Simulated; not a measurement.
What does this script print? It uses an electronic-structure code, Python API.

`alloy_hfn.py`
```python
"""Ordered Hf-Ta cells across composition, after relaxing cells and atoms."""

from collections import Counter
import logging
import sys
import warnings

import dft as az
import numpy as np

logging.basicConfig(stream=sys.stdout, format="%(name)s: %(message)s")
logger = logging.getLogger("hfn")
logger.setLevel(logging.INFO)


def rocksalt(a_site, b_site, a):
    return (
        az.Lattice.fcc(a)
        .space_group(225)
        .atom(a_site, (0, 0, 0))
        .atom(b_site, (0.5, 0.5, 0.5))
        .primitive()
    )

A_FIRST, A_LAST = 4.51, 4.36


def ground_state(name, crystal):
    calc = (
        crystal.calculation()
        .functional("pbe")
        .basis(520)
        .kpoints(spacing=0.33)
        .occupations("fermi_dirac", width=0.05)
        .band_table()
    )
    calc = calc.relax(force_tolerance=0.01, max_steps=60, cell=True)
    return calc.run(threads=1, pin="off")

def relaxed_twice(name, crystal):
    # the second pass draws mesh and plane waves anew for the relaxed cell
    first = ground_state(name, crystal)
    again = az.Crystal(lattice=az.Lattice.of(first.lattice.cell_ang))
    for site in first.report["lattice"]["sites"]:
        again = again.atom(site["symbol"], site["position_frac"])
    return ground_state(name, again)


def volume_per_atom(outcome):
    return abs(np.linalg.det(outcome.lattice.cell_ang)) / len(outcome.lattice.sites)


def counts(outcome):
    return Counter(site.symbol for site in outcome.lattice.sites)

warnings.simplefilter("ignore", az.DeckWarning)

# swap the mixed sites of the conventional cell one by one
phases = {}
for k in range(4 + 1):
    a = A_FIRST + (A_LAST - A_FIRST) * k / 4
    cell = rocksalt("Hf", "N", a).conventional().resolved()
    sites = [site.position for site in cell.sites if site.symbol == "Hf"]
    for position in sites[:k]:
        cell = cell.substitution("Ta", at=position, replaces="Hf")
    phases[f"Hf{4 - k}Ta{k}"] = cell.resolved()

done = {name: relaxed_twice(name, crystal) for name, crystal in phases.items()}

# mixing quantities against the straight line between the end members, both on this lattice
x = {name: counts(o)["Ta"] / (counts(o)["Hf"] + counts(o)["Ta"]) for name, o in done.items()}
first, last = min(x, key=x.get), max(x, key=x.get)
energy = {name: o.report["energy_sigma0_ev"] / len(o.lattice.sites) for name, o in done.items()}
volume = {name: volume_per_atom(o) for name, o in done.items()}
rows = []
for name in sorted(done, key=x.get):
    line = lambda table: (1 - x[name]) * table[first] + x[name] * table[last]
    rows.append((name, x[name], 1000 * (energy[name] - line(energy)), volume[name], 100 * (volume[name] / line(volume) - 1)))
logger.info("| cell | x(Ta) | E_mix (meV/atom) | V (A^3/atom) | excess V (%) |")
logger.info("| --- | --- | --- | --- | --- |")
for row in rows:
    logger.info(f"| {row[0]} | {row[1]:.3f} | {row[2]:+.1f} | {row[3]:.3f} | {row[4]:+.2f} |")
# a fit of these few cells to Omega x(1 - x); small periodic cells, not a random solution
shape = np.array([row[1] * (1 - row[1]) for row in rows])
print("Omega =", round(float(shape @ [row[2] for row in rows] / (shape @ shape)), 1), "meV/atom")
```

Running `python alloy_hfn.py` prints:
```text
hfn: | cell | x(Ta) | E_mix (meV/atom) | V (A^3/atom) | excess V (%) |
hfn: | --- | --- | --- | --- | --- |
hfn: | Hf4Ta0 | 0.000 | +0.0 | 11.762 | +0.00 |
hfn: | Hf3Ta1 | 0.250 | +27.9 | 11.508 | -0.02 |
hfn: | Hf2Ta2 | 0.500 | +19.8 | 11.245 | -0.13 |
hfn: | Hf1Ta3 | 0.750 | +0.9 | 10.986 | -0.19 |
hfn: | Hf0Ta4 | 1.000 | +0.0 | 10.757 | +0.00 |
Omega = 77.9 meV/atom
```

Notes:
- Spin is left out of this run.
- For the metals among these phases the mesh is modest: differences between phases can be off by up to 40 meV an atom.
- Spin-orbit coupling, which matters for elements this heavy, is left out.
- These are small ordered cells, with both end members on the same lattice, which need not be their own; they aren't random solutions. Differences under about 40 meV an atom lie within the error of mesh and functional.
- The cells are prototypes set up for this calculation and needn't exist.
- The whole script took 7.5 min on 1 thread of Arm Neoverse N1, on a shared host, peak memory 0.56 GiB.
